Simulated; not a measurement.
# VSb at fixed geometry

One self-consistent run on VSb (a borrowed structure type, volume estimated), nothing relaxed, to see whether it is a metal or has a gap, how the charge is shared and how far the cell is from equilibrium.

Program: an electronic-structure code. Level of theory: DFT, PBEsol, no spin polarisation, plane waves, PAW. These are calculated values, not measurements.

### Step 1. Geometry

It takes space group P6_3/mmc (No. 194, hexagonal). The conventional cell has a = 3.933 Å, b = 3.933 Å, c = 5.278 Å, α = 90.00°, β = 90.00°, γ = 120.00°. Around V (site symmetry -3m) lie 6 Sb at 2.63 Å and 2 V at 2.64 Å. Around Sb (site symmetry -6m2) lie 6 V at 2.63 Å.

The coordinates stand in the input below.

It is a restart: the density comes from an earlier run on this cell.

### Step 2. The run

Contents of input.yaml:

```yaml
crystal:
  lattice:
    - [1.966372, 3.405852, 0.0]
    - [-1.966372, 3.405852, 0.0]
    - [0.0, 0.0, 5.277567]
  atoms:
    - { symbol: V, position: [0.0, 0.0, 0.0] }
    - { symbol: V, position: [0.0, 0.0, 0.5] }
    - { symbol: Sb, position: [0.33333, 0.33334, 0.25] }
    - { symbol: Sb, position: [0.66666, 0.66667, 0.75] }
  symmetry: { tolerance: 0.0003 }
kpoints:
  mp_grid: { grid: [10, 10, 7], shift: [0, 0, 0] }
  band_path:
    path:
      - [0.0, 0.0, 0.0]
      - [0.5, 0.0, 0.0]
      - [0.66666667, 0.33333333, 0.0]
      - [0.0, 0.0, 0.0]
      - [0.0, 0.0, 0.5]
      - [0.5, 0.0, 0.5]
      - [0.66666667, 0.33333333, 0.5]
      - [0.0, 0.0, 0.5]
      - [0.5, 0.0, 0.5]
      - [0.5, 0.0, 0.0]
      - [0.66666667, 0.33333333, 0.5]
    npoints: 6
magnetization:
  spin_polarized: false
scf:
  occupations: { method: fermi_dirac, width: 0.0105 }
  lower_state_search: "off"
  max_iter: 200
hamiltonian:
  pseudopotentials: { kind: paw }
  xc: pbesol
basis:
  ecutwfc: 420
  fft_grid_basis: typed
output:
  forces: true
  stress: true
  eigenvalues: true
  bader: true
  populations: true
  elf: true
  write_potential: true
  volumetric_format: npy
  dos:
    e_range: [-12, 8]
    de: 0.05
    projected: { site_lists: { Sb: [Sb], V: [V] } }
checkpoint:
  read: saved_state
```

Log, cut to the lines that bear on the results:

```text
Warning: the atoms were moved onto the symmetric positions of the space group found under crystal.symmetry.tolerance 3.0e-4 (fractional; no operation is sought that the atoms, as they stand in a round, miss by more than twice it, and no atom is moved by as much as it), and the run uses [...]
Warning: checkpoint.read: basis.xc_grid differs: saved 1, current 2 (points along each axis for each point of the dense box; where the key is left out runs that use forces, runs that use the stress, dielectric runs by a finite field, finite-displacement phonons, runs of [...]
Warning: RAYON_NUM_THREADS=1 ignored (pool sized by the plan → 1); use --threads N
[...]
Pseudopotentials: kind: paw
Pseudopotential: V, paw, valence charge 13, recommended cutoff 420 eV (normal), V.paw
Pseudopotential: Sb, paw, valence charge 15, recommended cutoff 420 eV (normal), Sb.paw
Functional definition: PBEsol
[...]
Crystal: 4 atoms, lattice volume = 70.690 Å³
Basis set: ecut = 420 eV, 1385 PW (Γ), exchange–correlation on 54×54×72 points (8 copies of the dense FFT grid, shifted against one another)
Bands: 34, of which v1, the nominal top of the filled ones, is band 28 counted from 1 (27 counted from 0)
Symmetry: 24 space group operations
Space group: P63/mmc (ITA 194), of the structure as read, at distance tolerance 1.2e-3 Å
k-points: 56 of 700
[...]
SCF iter   1: F=—  HF=-18586.207811 eV  |F-HF|=—  |Δ(HF+E_count)|=         —  Δρ=1.48e-3  dr2=6.47e-4  ethr=1.23e-6  ⟨swp⟩=3.1  Hψ=11709  notcnv=0
[...]
SCF iter   6: F=-18586.207731 eV  HF=-18586.207731 eV  |F-HF|=4.04e-10  |Δ(HF+E_count)|=   1.03e-8  Δρ=2.41e-6  dr2=4.55e-9  ethr=1.04e-10  ⟨swp⟩=5.8  Hψ=11270  notcnv=0
[...]
NSCF: frozen V_eff on 61 k-points
SCF converged after 6 iterations
Free energy (F): -18586.207731 eV
[...]
E sigma→0 (E₀):  -18586.205326 eV
Entropy (-TS):   -0.004808 eV (-1.202 meV/atom)
Fermi energy:    15.516318 eV
[...]
--- Forces (eV/Å), atoms counted from 1 ---
  atom   1  V     -0.00000000    -0.00000000     0.00000000
  atom   2  V     -0.00000000    -0.00000000    -0.00000000
  atom   3  Sb     0.00000000     0.00000000     0.00000000
  atom   4  Sb     0.00000000    -0.00000000     0.00000000
[...]
--- Stress (GPa, compression-positive) ---
       12.553541       0.000000       0.000000
        0.000000      12.553541       0.000000
        0.000000       0.000000      17.131208
  P = ⅓ Tr σ = 14.0794 GPa (140.794 kbar)
--- Band table (eV; the first three rows and the last of 56) ---
[...]
--- Löwdin populations: 4 sites ---
  site symbol       q [e]
     0      V     12.7178
     1      V     12.7178
     2     Sb     15.1238
     3     Sb     15.1238
  spilling = 0.005659 (of n_electrons = 56.000000)
--- Bader charges: 4 sites ---
  site symbol  charge [e]  shift [e]
     0      V      0.6562     0.0025
     1      V      0.6562     0.0025
     2     Sb     -0.6562     0.0025
     3     Sb     -0.6562     0.0025
  estimated error of the sums over rays = 7.4e-4 e
```

Run time: 41 s. Hardware: 1 thread, shared host; peak memory 0.41 GiB.

### Step 3. How far from equilibrium

All forces vanish by the symmetry of the sites.

Diagonalising the stress gives 12.55, 12.55, 17.13 GPa, so P = 14.08 GPa (positive in compression).

### Step 4. Band structure

Levels near the Fermi level at the path's corners (eV):

```csv
point,band 28,band 29,band 30,band 31,band 32,band 33
Γ,-0.27,1.20,1.20,1.49,1.49,3.32
M,-0.18,-0.07,0.48,0.94,1.24,1.51
K,0.03,0.03,0.72,1.36,1.36,1.67
Γ,-0.27,1.20,1.20,1.49,1.49,3.32
A,-0.25,-0.25,-0.25,1.38,1.38,4.22
L,-0.13,0.28,0.28,0.41,0.41,2.36
H,-0.08,0.01,0.01,1.19,1.19,1.21
A,-0.25,-0.25,-0.25,1.38,1.38,4.22
L,-0.13,0.28,0.28,0.41,0.41,2.36
M,-0.18,-0.07,0.48,0.94,1.24,1.51
H,-0.08,0.01,0.01,1.19,1.19,1.21
```

The same bands between the corners:

```
distance (1/Å)  band 30  band 31
          0.00     1.20     1.49
          0.31     1.07     1.40
          0.61     0.37     1.28
          0.92     0.48     0.94
          1.10     0.63     0.91
          1.28     0.80     1.04
          1.46     0.72     1.36
          1.81     0.50     1.30
          2.17     1.06     1.38
          2.52     1.20     1.49
          2.72     0.81     2.25
          2.92     0.30     1.81
          3.12    -0.25     1.38
          3.42    -0.19     1.92
          3.73     0.06     1.14
          4.04     0.28     0.41
          4.22     0.32     0.45
          4.39     0.16     0.79
          4.57     0.01     1.19
          4.93     0.24     0.82
          5.28    -0.19     2.02
          5.64    -0.25     1.38
          5.94    -0.19     1.92
          6.25     0.06     1.14
          6.56     0.28     0.41
          6.76     0.43     0.60
          6.95     0.48     0.90
          7.15     0.48     0.94
          7.42     0.62     0.88
          7.69     0.60     0.88
          7.95     0.01     1.19
```

### Step 5. Total and projected density of states

States per cell by energy window, from dos.tsv and pdos.tsv (tetrahedra; eV from the Fermi level):

```csv
from,to,total,Sb p,V d
-4.5,-4.0,0.85,0.51,0.22
-4.0,-3.5,0.83,0.49,0.25
-3.5,-3.0,1.59,0.87,0.62
-3.0,-2.5,1.84,0.99,0.72
-2.5,-2.0,1.41,0.71,0.63
-2.0,-1.5,2.91,1.12,1.59
-1.5,-1.0,0.89,0.13,0.72
-1.0,-0.5,0.96,0.06,0.85
-0.5,0.0,1.84,0.05,1.70
0.0,0.5,3.24,0.14,2.93
0.5,1.0,1.97,0.19,1.65
```

The bands computed are complete only to about 1.5 eV above the Fermi level.

### Step 6. How the electrons are shared

By element, from the tables in the log (a charge is positive for electrons lost): Löwdin charges also hold the electrons that the projection spills.

```csv
element,atoms,Bader charge (e),Bader volume (Å³),Löwdin charge (e)
V,2,+0.66,11.5,+0.28
Sb,2,-0.66,23.8,-0.12
```

Löwdin charges rest on a small set of atomic orbitals that misses 0.6 % of the electrons, so they need not add up to the cell's charge and can differ from Bader's even in sign.

### Step 7. Maps of the fields

Maps in the plane spanned by b and c at height 0.000 along a (axes of the input's cell), one cell: b runs left to right (12 points from zero), c bottom to top (16 points), 90° apart. These are the smooth PAW fields, not the true ones near the nuclei.

Valence density. Ten steps from '0' (0.18 e/Å³) to '9' (16.80 e/Å³), finer at the low end (step k begins (100^(k/10) - 1)/99 of the way up):
```
984100000148
642000000024
211001110011
111011111011
211001110011
642000000024
984100000148
995100000159
984100000148
642000000024
211001110011
111011111011
211001110011
642000000024
984100000148
995100000159
```

ELF. Values, 16 rows by 12 columns:
```
0.76 0.74 0.43 0.12 0.27 0.40 0.42 0.40 0.27 0.12 0.43 0.74
0.59 0.44 0.16 0.20 0.42 0.47 0.45 0.47 0.42 0.20 0.16 0.44
0.22 0.20 0.26 0.45 0.53 0.45 0.40 0.45 0.53 0.45 0.26 0.20
0.34 0.37 0.47 0.57 0.55 0.42 0.38 0.42 0.55 0.57 0.47 0.37
0.22 0.20 0.26 0.45 0.53 0.45 0.40 0.45 0.53 0.45 0.26 0.20
0.59 0.44 0.16 0.20 0.42 0.47 0.45 0.47 0.42 0.20 0.16 0.44
0.76 0.74 0.43 0.12 0.27 0.40 0.42 0.40 0.27 0.12 0.43 0.74
0.67 0.76 0.59 0.14 0.21 0.35 0.38 0.35 0.21 0.14 0.59 0.76
0.76 0.74 0.43 0.12 0.27 0.40 0.42 0.40 0.27 0.12 0.43 0.74
0.59 0.44 0.16 0.20 0.42 0.47 0.45 0.47 0.42 0.20 0.16 0.44
0.22 0.20 0.26 0.45 0.53 0.45 0.40 0.45 0.53 0.45 0.26 0.20
0.34 0.37 0.47 0.57 0.55 0.42 0.38 0.42 0.55 0.57 0.47 0.37
0.22 0.20 0.26 0.45 0.53 0.45 0.40 0.45 0.53 0.45 0.26 0.20
0.59 0.44 0.16 0.20 0.42 0.47 0.45 0.47 0.42 0.20 0.16 0.44
0.76 0.74 0.43 0.12 0.27 0.40 0.42 0.40 0.27 0.12 0.43 0.74
0.67 0.76 0.59 0.14 0.21 0.35 0.38 0.35 0.21 0.14 0.59 0.76
```

Atoms within 0.2 Å of the plane, in fractions of b and c: V at (0.00, 0.00), V at (0.00, 0.50).

Scans along the contacts give these minima of the density:

```csv
contact,length (Å),minimum at (fraction),density (e/Å³),ELF
V1–Sb3,2.626,0.45,0.368,0.30
V1–V2,2.639,0.50,0.334,0.34
```

```
fraction  V1–Sb3  V1–V2
     0.2    5.24   5.31
     0.3    1.18   1.25
     0.4    0.41  0.426
     0.5   0.388  0.334
     0.6   0.564  0.426
     0.7    1.21   1.25
     0.8    4.81   5.31
```

(Smooth valence density in e/Å³ at fractions of each contact.)

### Step 8. What came out

```
                                                 quantity                value
                                            largest force           0.000 eV/Å
                                                 pressure             14.1 GPa
           formation energy (elements from separate runs)         0.14 eV/atom
                                                character                metal
density of states, mean within 0.25 eV of the Fermi level    7 per eV per cell
                                            Bader charges  V +0.66, Sb -0.66 e
```

What this shows: It is a metal; within 0.25 eV of the Fermi level the density of states averages 7 per eV per cell, mostly V d (91 %). Set against separate runs on the elements (V bcc, Sb A7 rhombohedral), it forms at 0.14 eV per atom, so at this geometry it is not bound against them. V loses most charge (+0.66 e on average) and Sb gains most (-0.66 e). At 14.1 GPa the cell is compressed and would expand, and unequal principal stresses would change its shape.

Keep in mind: no spin polarisation, so a magnetic state may lie lower.
